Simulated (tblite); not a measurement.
# GFN2-xTB run of HfCl2F2 (SMILES [F][Hf]([F])([Cl])[Cl])

We compute the response to a field of HfCl2F2. Input form: a Python script.

The results are computed with tblite 0.8.0.

7 further runs of the same task are left out: 7 set aside as unsound or not needed.

## Step 1: The molecule

HfCl2F2 has 5 atoms, charge 0, and is taken as a singlet. SMILES: `[F][Hf]([F])([Cl])[Cl]`. Geometry: relaxed at PBE0-D4/def2-TZVP.

Bond lengths: F1–Hf2 1.886 Å, Hf2–F3 1.886 Å, Hf2–Cl4 2.331 Å, Hf2–Cl5 2.331 Å. Angles: F1–Hf2–F3 108.3°, F1–Hf2–Cl4 109.4°, F1–Hf2–Cl5 109.4°, F3–Hf2–Cl4 109.4°, F3–Hf2–Cl5 109.4°, Cl4–Hf2–Cl5 110.8°.

## Step 2: The response to a field at GFN2-xTB

Contents of start.xyz:

```xyz
5

F      0.183500    -0.587100     1.835800
Hf     0.062100    -0.077800     0.024100
F      1.248000    -1.151400    -0.974500
Cl    -2.116200    -0.418400    -0.732700
Cl     0.672400     2.161200    -0.194300
```

Contents of calc.py:

```python
"""GFN2-xTB finite-field polarizability"""
import json
import numpy as np
from tblite.interface import Calculator
from tblite.library import ffi
from tblite.interface import symbols_to_numbers

symbols = list(map(str, np.loadtxt("start.xyz", skiprows=2, usecols=0, dtype=str, ndmin=1)))
numbers = np.array(symbols_to_numbers(symbols))
positions = np.loadtxt("start.xyz", skiprows=2, usecols=(1, 2, 3), ndmin=2) / 0.529177210903

def dipole(field):
    calculator = Calculator("GFN2-xTB", numbers, positions, charge=0, uhf=0)
    calculator.set("verbosity", 0)
    calculator.set("accuracy", 0.01)
    calculator.add("electric-field", ffi.new("double[3]", list(field)))
    return calculator.singlepoint()

F = 0.001  # field step, atomic units
res = dipole([0.0, 0.0, 0.0])
alpha = np.array([(dipole(F * v).get('dipole') - dipole(-F * v).get('dipole')) / (2 * F) for v in np.eye(3)])
print(f"E = {res.get('energy'):.8f} Eh")
print("polarizability tensor (bohr^3)")
for row in alpha:
    print("".join(f"{v:12.4f}" for v in row))
w = np.linalg.eigvalsh((alpha + alpha.T) / 2)
print("principal values", np.round(w, 3), " isotropic %.3f" % w.mean())
out = {k: np.asarray(res.get(k)).tolist() for k in ("energy", "gradient", "charges", "dipole", "orbital-energies", "orbital-occupations")}
out.update(symbols=symbols, positions=(positions * 0.529177210903).tolist(), alpha=alpha.tolist())
json.dump(out, open("results.json", "w"))
```

Launch:

```
$ python calc.py
```

The program printed:

```text
E = -20.31711521 Eh
polarizability tensor (bohr^3)
     94.7705     17.0870      7.4673
     17.0875     93.3415      0.9834
      7.4662      0.9837     68.6336
principal values [ 66.003  78.724 112.019]  isotropic 85.582
```

It took 0.25 s on 1 thread of Intel Xeon at 2.70GHz, shared host.

## Step 3: What came out

At GFN2-xTB:

| quantity | value |
| --- | --- |
| total energy | -20.31712 Eh |
| dipole moment | 0.08 D |
| HOMO energy | -12.74 eV |
| LUMO energy | -9.31 eV |
| HOMO–LUMO gap | 3.43 eV |
| largest force on an atom | 0.917 eV/Å |
| mean static polarisability | 85.6 bohr³ |

In words: Mulliken charges run from -0.37 on F1 to +1.22 on Hf2. The largest force is 0.92 eV/Å: the shape isn't a stationary point for this species at this level.
